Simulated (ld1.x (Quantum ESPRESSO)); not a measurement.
# Lu: related potentials compared

Aim: generate and test one potential in full, then change a few of its settings and see what happens to hardness, ghosts and transferability.

The numbers are computed with ld1.x (Quantum ESPRESSO) 7.5 (LDA (PZ), scalar-relativistic, spin-unpolarised reference atom).

### 1 Settings

Typed settings, in words:

* element: lutetium (Lu, Z = 71)
* type: PAW
* frozen core: [Kr] 4d10
* valence charge: 25
* reference configuration: 4f14 5s2 5p6 5d1 6s2 6p0
* partial waves: 5s (bound): rcut 1.50, rcutus 1.90 bohr; 6s (bound): rcut 1.50, rcutus 1.90 bohr; 5p (bound): rcut 1.85, rcutus 2.35 bohr; 6p (bound, empty): rcut 1.85, rcutus 2.35 bohr; 5d (bound): rcut 2.40, rcutus 3.15 bohr; 5d channel at 5.25 Ry: rcut 2.40, rcutus 3.15 bohr; 4f (bound): rcut 0.85, rcutus 1.10 bohr; 4f channel at 1.25 Ry: rcut 0.85, rcutus 1.10 bohr
* local potential: all-electron potential smoothed inside 1.75 bohr (lloc = -1)
* core correction: Bessel-smoothed model core inside 0.55 bohr
* augmentation charge: BG, radius 0.65 bohr

### 2 Generation of the first potential

Lu.in reads:

```
 &input
   title='Lu', zed=71., rel=1, dft='PZ', iswitch=3,
   config='[Xe] 4f14 5d1 6s2 6p0',
   nld=4, rlderiv=3.40, eminld=-6.0, emaxld=5.0, deld=0.02
 /
 &inputp
   pseudotype=3, lpaw=.true., tm=.true., lloc=-1, rcloc=1.75,
   nlcc=.true., new_core_ps=.true., rcore=0.55,
   which_augfun='BG', rmatch_augfun=0.65,
   file_pseudopw='Lu.UPF', file_wfcaegen='ae.wfc', file_wfcncgen='nc.wfc', file_beta='beta', file_chi='chi', file_wfcusgen='us.wfc'
 /
8
5S  1  0   2.00   0.00  1.50  1.90  0.0
6S  2  0   2.00   0.00  1.50  1.90  0.0
5P  2  1   6.00   0.00  1.85  2.35  0.0
6P  3  1   0.00   0.00  1.85  2.35  0.0
5D  3  2   1.00   0.00  2.40  3.15  0.0
5D  3  2   0.00   5.25  2.40  3.15  0.0
4F  4  3  14.00   0.00  0.85  1.10  0.0
4F  4  3   0.00   1.25  0.85  1.10  0.0
 &test
   configts(1)='4f14 5s2 5p6 5d1 6s2 6p0'
 /
```

Launch:

```sh
$ ld1.x < Lu.in > Lu.out
```

Output in Lu.out (without the banner and most projector matrices):

```text
     Program LD1 v.7.5
     --------------------------- All-electron run ----------------------------

     Lu
     scalar relativistic calculation

     atomic number is 71.00
     dft =PZ   lsd =0 sic =0 latt =0  beta=0.20 tr2=1.0E-14
     Exchange-correlation= PZ
                           (   1   1   0   0   0   0   0)
     mesh =1271 r(mesh) = 100.71756 a.u. xmin = -7.00 dx = 0.01250
     1 Ry =  13.60569312 eV, c = 137.03599908

     n l     nl                  e(Ry)          e(Ha)          e(eV)
     1 0     1S 1( 2.00)     -4644.4885     -2322.2443    -63191.4853
     2 0     2S 1( 2.00)      -790.6852      -395.3426    -10757.8205
     2 1     2P 1( 6.00)      -695.8508      -347.9254     -9467.5328
     3 0     3S 1( 2.00)      -179.1452       -89.5726     -2437.3948
     3 1     3P 1( 6.00)      -150.6916       -75.3458     -2050.2635
     4 0     4S 1( 2.00)       -35.6144       -17.8072      -484.5583
     4 1     4P 1( 6.00)       -26.2734       -13.1367      -357.4673
     3 2     3D 1(10.00)      -116.4757       -58.2379     -1584.7330
     5 0     5S 1( 2.00)        -4.4972        -2.2486       -61.1876
     5 1     5P 1( 6.00)        -2.3358        -1.1679       -31.7797
     4 2     4D 1(10.00)       -14.0903        -7.0452      -191.7084
     4 3     4F 1(14.00)        -0.7208        -0.3604        -9.8068
     5 2     5D 1( 1.00)        -0.1411        -0.0705        -1.9191
     6 0     6S 1( 2.00)        -0.3534        -0.1767        -4.8077
     6 1     6P 1( 0.00)        -0.1029        -0.0514        -1.3995

     final scf error:  5.0E-15 reached in  33 iterations

     Etot =  -29109.052365 Ry,  -14554.526183 Ha, -396048.833585 eV

     Ekin =   31803.628170 Ry,   15901.814085 Ha,  432710.405079 eV
     Encl =  -71753.383831 Ry,  -35876.691915 Ha, -976254.520934 eV
     Eh   =   11423.360600 Ry,    5711.680300 Ha,  155422.738763 eV
     Exc  =    -582.657305 Ry,    -291.328653 Ha,   -7927.456492 eV

     normalization and overlap integrals

     s(1S/1S) =  1.000000  <r> =   0.0193  <r2> =    0.0005  r(max) =   0.0121
     s(2S/2S) =  1.000000  <r> =   0.0819  <r2> =    0.0079  r(max) =   0.0698
     s(2P/2P) =  1.000000  <r> =   0.0729  <r2> =    0.0065  r(max) =   0.0564
     s(3S/3S) =  1.000000  <r> =   0.2128  <r2> =    0.0518  r(max) =   0.1969
     s(3P/3P) =  1.000000  <r> =   0.2125  <r2> =    0.0523  r(max) =   0.1944
     s(4S/4S) =  1.000000  <r> =   0.4782  <r2> =    0.2583  r(max) =   0.4437
     s(4P/4P) =  1.000000  <r> =   0.5081  <r2> =    0.2939  r(max) =   0.4664
     s(3D/3D) =  1.000000  <r> =   0.1925  <r2> =    0.0435  r(max) =   0.1572
     s(5S/5S) =  1.000000  <r> =   1.1707  <r2> =    1.5449  r(max) =   1.0380
     s(5P/5P) =  1.000000  <r> =   1.3959  <r2> =    2.2236  r(max) =   1.1910
     s(4D/4D) =  1.000000  <r> =   0.5478  <r2> =    0.3485  r(max) =   0.4782
     s(4F/4F) =  1.000000  <r> =   0.7246  <r2> =    0.7014  r(max) =   0.4664
     s(5D/5D) =  1.000000  <r> =   2.8781  <r2> =   10.5858  r(max) =   1.8447
     s(6S/6S) =  1.000000  <r> =   3.6091  <r2> =   14.8717  r(max) =   3.0036
     s(6P/6P) =  1.000000  <r> =   5.2943  <r2> =   32.5320  r(max) =   4.3160

     ------------------------ End of All-electron run ------------------------

     --------------------- Generating PAW atomic setup --------------------

      Generating local potential from pseudized AE potential:
      Matching radius rcloc =   1.7500

      Local pseudo, rcloc= 1.755 Estimated cut-off energy=     8.10 Ry

      Computing core charge for nlcc:

       r > 0.56 : true rho core
      Core charge pseudized with two Bessel functions
      Integrated core pseudo-charge :  25.19
      Wfc-us  5S rcutus= 1.891  Estimated cut-off energy=    15.40 Ry
      Wfc-us  6S rcutus= 1.891  Estimated cut-off energy=    31.03 Ry
      Wfc-us  5P rcutus= 2.369  Estimated cut-off energy=    15.35 Ry
      Wfc-us  6P rcutus= 2.369  Estimated cut-off energy=    28.71 Ry
      Wfc-us  5D rcutus= 3.118  Estimated cut-off energy=    11.78 Ry
      Wfc-us  5D rcutus= 3.118  Estimated cut-off energy=    18.47 Ry
      Wfc-us  4F rcutus= 1.091  Estimated cut-off energy=   133.46 Ry
      Wfc-us  4F rcutus= 1.091  Estimated cut-off energy=   184.47 Ry

     Required augmentation: BG   radius:    0.650000
     Message from routine us2paw:
     WARNING: using Bloechl style augmentation functions is not a good idea, as analytical overlap are not implemented in pwscf: use BESSEL or GAUSS instead.
     Message from routine us2paw:
     WARNING: using Bloechl style augmentation functions is not a good idea, as analytical overlap are not implemented in pwscf: use BESSEL or GAUSS instead.
     Message from routine us2paw:
     WARNING: using Bloechl style augmentation functions is not a good idea, as analytical overlap are not implemented in pwscf: use BESSEL or GAUSS instead.
     Message from routine us2paw:
     WARNING: using Bloechl style augmentation functions is not a good idea, as analytical overlap are not implemented in pwscf: use BESSEL or GAUSS instead.
     [... 1 repeated line left out ...]
     WARNING: using Bloechl style augmentation functions is not a good idea, as analytical overlap are not implemented in pwscf: use BESSEL or GAUSS instead.
     [... 1 repeated line left out ...]
     WARNING: using Bloechl style augmentation functions is not a good idea, as analytical overlap are not implemented in pwscf: use BESSEL or GAUSS instead.
     [... 1 repeated line left out ...]
     WARNING: using Bloechl style augmentation functions is not a good idea, as analytical overlap are not implemented in pwscf: use BESSEL or GAUSS instead.
     [... 1 repeated line left out ...]
     WARNING: using Bloechl style augmentation functions is not a good idea, as analytical overlap are not implemented in pwscf: use BESSEL or GAUSS instead.
     [... 1 repeated line left out ...]
     WARNING: using Bloechl style augmentation functions is not a good idea, as analytical overlap are not implemented in pwscf: use BESSEL or GAUSS instead.
     [... 1 repeated line left out ...]
     WARNING: using Bloechl style augmentation functions is not a good idea, as analytical overlap are not implemented in pwscf: use BESSEL or GAUSS instead.
     [... 1 repeated line left out ...]
     WARNING: using Bloechl style augmentation functions is not a good idea, as analytical overlap are not implemented in pwscf: use BESSEL or GAUSS instead.
     [... 1 repeated line left out ...]
     WARNING: using Bloechl style augmentation functions is not a good idea, as analytical overlap are not implemented in pwscf: use BESSEL or GAUSS instead.
     [... 1 repeated line left out ...]
     WARNING: using Bloechl style augmentation functions is not a good idea, as analytical overlap are not implemented in pwscf: use BESSEL or GAUSS instead.
     [... 1 repeated line left out ...]
     WARNING: using Bloechl style augmentation functions is not a good idea, as analytical overlap are not implemented in pwscf: use BESSEL or GAUSS instead.
     [... 1 repeated line left out ...]
     WARNING: using Bloechl style augmentation functions is not a good idea, as analytical overlap are not implemented in pwscf: use BESSEL or GAUSS instead.
     [... 1 repeated line left out ...]
     WARNING: using Bloechl style augmentation functions is not a good idea, as analytical overlap are not implemented in pwscf: use BESSEL or GAUSS instead.
     [... 1 repeated line left out ...]
     WARNING: using Bloechl style augmentation functions is not a good idea, as analytical overlap are not implemented in pwscf: use BESSEL or GAUSS instead.
     [... 1 repeated line left out ...]
     WARNING: using Bloechl style augmentation functions is not a good idea, as analytical overlap are not implemented in pwscf: use BESSEL or GAUSS instead.
     [... 1 repeated line left out ...]
     WARNING: using Bloechl style augmentation functions is not a good idea, as analytical overlap are not implemented in pwscf: use BESSEL or GAUSS instead.
     [... 1 repeated line left out ...]
     WARNING: using Bloechl style augmentation functions is not a good idea, as analytical overlap are not implemented in pwscf: use BESSEL or GAUSS instead.
     [... 1 repeated line left out ...]
     WARNING: using Bloechl style augmentation functions is not a good idea, as analytical overlap are not implemented in pwscf: use BESSEL or GAUSS instead.
     [... 1 repeated line left out ...]
     WARNING: using Bloechl style augmentation functions is not a good idea, as analytical overlap are not implemented in pwscf: use BESSEL or GAUSS instead.
     [... 1 repeated line left out ...]
     WARNING: using Bloechl style augmentation functions is not a good idea, as analytical overlap are not implemented in pwscf: use BESSEL or GAUSS instead.
     [... 1 repeated line left out ...]
     WARNING: using Bloechl style augmentation functions is not a good idea, as analytical overlap are not implemented in pwscf: use BESSEL or GAUSS instead.
     [... 1 repeated line left out ...]
     WARNING: using Bloechl style augmentation functions is not a good idea, as analytical overlap are not implemented in pwscf: use BESSEL or GAUSS instead.
     [... 1 repeated line left out ...]
     WARNING: using Bloechl style augmentation functions is not a good idea, as analytical overlap are not implemented in pwscf: use BESSEL or GAUSS instead.
     [... 1 repeated line left out ...]
     WARNING: using Bloechl style augmentation functions is not a good idea, as analytical overlap are not implemented in pwscf: use BESSEL or GAUSS instead.
     [... 1 repeated line left out ...]
     WARNING: using Bloechl style augmentation functions is not a good idea, as analytical overlap are not implemented in pwscf: use BESSEL or GAUSS instead.
     [... 1 repeated line left out ...]
     WARNING: using Bloechl style augmentation functions is not a good idea, as analytical overlap are not implemented in pwscf: use BESSEL or GAUSS instead.
     [... 1 repeated line left out ...]
     WARNING: using Bloechl style augmentation functions is not a good idea, as analytical overlap are not implemented in pwscf: use BESSEL or GAUSS instead.
     Gaussians generated with zeta:    79.964867

     Estimated PAW energy =-1062.364380 Ryd

     The PAW screened D coefficients
     6.62424     3.38284     0.00000     0.00000     0.00000     0.00000
     0.00000     0.00000
     3.38284     1.46259     0.00000     0.00000     0.00000     0.00000
     0.00000     0.00000
     0.00000     0.00000    -0.31098     0.77531     0.00000     0.00000
     0.00000     0.00000
     0.00000     0.00000     0.77531     0.37492     0.00000     0.00000
     0.00000     0.00000
     0.00000     0.00000     0.00000     0.00000    -0.08047     0.09624
     0.00000     0.00000
     0.00000     0.00000     0.00000     0.00000     0.09624     0.74673
     0.00000     0.00000
     0.00000     0.00000     0.00000     0.00000     0.00000     0.00000
    -6.44748    -3.38978
     0.00000     0.00000     0.00000     0.00000     0.00000     0.00000
    -3.38978    -1.97910

     The PAW descreened D coefficients (US)
   -42.12270   -25.39358     0.00000     0.00000     0.00000     0.00000
     0.00000     0.00000
   -25.39358   -13.35616     0.00000     0.00000     0.00000     0.00000
     0.00000     0.00000
     0.00000     0.00000    26.55007   -13.69511     0.00000     0.00000
     0.00000     0.00000
     0.00000     0.00000   -13.69511   -13.48818     0.00000     0.00000
     0.00000     0.00000
     0.00000     0.00000     0.00000     0.00000    20.82241    18.22432
     0.00000     0.00000
     0.00000     0.00000     0.00000     0.00000    18.22432     6.09157
     0.00000     0.00000
     0.00000     0.00000     0.00000     0.00000     0.00000     0.00000
    41.56015    24.39733
     0.00000     0.00000     0.00000     0.00000     0.00000     0.00000
    24.39733    14.30356

     ------------------- End of pseudopotential generation -------------------

     [... the all-electron block is printed once more ...]


     Computing logarithmic derivative in   3.38241
     Computing logarithmic derivative in   3.38241
     Computing the partial wave expansion
     R is outside the sphere for l=    0 j= 0.00
     R is outside the sphere for l=    0 j= 0.00
     R is outside the sphere for l=    1 j= 0.00
     R is outside the sphere for l=    1 j= 0.00
     R is outside the sphere for l=    2 j= 0.00
     R is outside the sphere for l=    2 j= 0.00
     R is outside the sphere for l=    3 j= 0.00
     R is outside the sphere for l=    3 j= 0.00

     ---------------------- Testing the pseudopotential ----------------------

     Lu
     scalar relativistic calculation

     atomic number is 71.00   valence charge is 25.00
     dft = SLA  PZ   NOGX NOGC   lsd =0 sic =0 latt =0  beta=0.20 tr2=1.0E-14
     mesh =1271 r(mesh) = 100.71756 xmin = -7.00 dx = 0.01250

     n l     nl             e AE (Ry)        e PS (Ry)    De AE-PS (Ry)
     4 3     4F   1(14.00)       -0.72079       -0.72083        0.00004
     1 0     5S   1( 2.00)       -4.49721       -4.49717       -0.00004
     2 1     5P   1( 6.00)       -2.33576       -2.33577        0.00000
     3 2     5D   1( 1.00)       -0.14105       -0.14106        0.00001
     2 0     6S   1( 2.00)       -0.35336       -0.35334       -0.00001
     3 1     6P   1( 0.00)       -0.10286       -0.10285       -0.00001

     eps = 4.0E-15  iter = 17

     Etot =  -29109.052365 Ry,  -14554.526183 Ha, -396048.833585 eV
     Etotps = -1062.364382 Ry,    -531.182191 Ha,  -14454.203762 eV

     Ekin =     986.470693 Ry,     493.235346 Ha,   13421.617522 eV
     Encl =   -1995.732214 Ry,    -997.866107 Ha,  -27153.320059 eV
     Ehrt =     529.554326 Ry,     264.777163 Ha,    7204.953649 eV
     Ecxc =    -582.657186 Ry,    -291.328593 Ha,   -7927.454875 eV
     (Ecc =    -103.302745 Ry,     -51.651373 Ha,   -1405.505450 eV)

     ---------------------- End of pseudopotential test ----------------------
```

It took 3.4 s on 1 thread, shared host. This counts the later configuration tests of the new file too.

Partial waves on a coarse radial grid (AE all-electron, PS pseudo):

```tsv
r (bohr)	6p AE	6p PS
0.158	-0.0730	-0.0310
0.315	0.0773	-0.1149
0.473	0.0873	-0.2298
0.630	-0.0235	-0.3441
0.788	-0.1268	-0.4295
0.945	-0.1811	-0.4644
1.102	-0.1893	-0.4429
1.260	-0.1639	-0.3713
1.418	-0.1177	-0.2672
1.575	-0.0608	-0.1528
1.732	0.0005	-0.0451
1.890	0.0623	0.0460
2.047	0.1212	0.1178
2.205	0.1763	0.1762
2.362	0.2263	0.2263
2.520	0.2714	0.2714
2.678	0.3112	0.3112
2.835	0.3456	0.3456
2.992	0.3753	0.3753
3.150	0.4004	0.4004
3.308	0.4213	0.4213
3.465	0.4381	0.4381
3.622	0.4512	0.4512
3.780	0.4611	0.4611
3.938	0.4679	0.4679
4.095	0.4720	0.4720
```

(Part 1 of 4 ends here.)
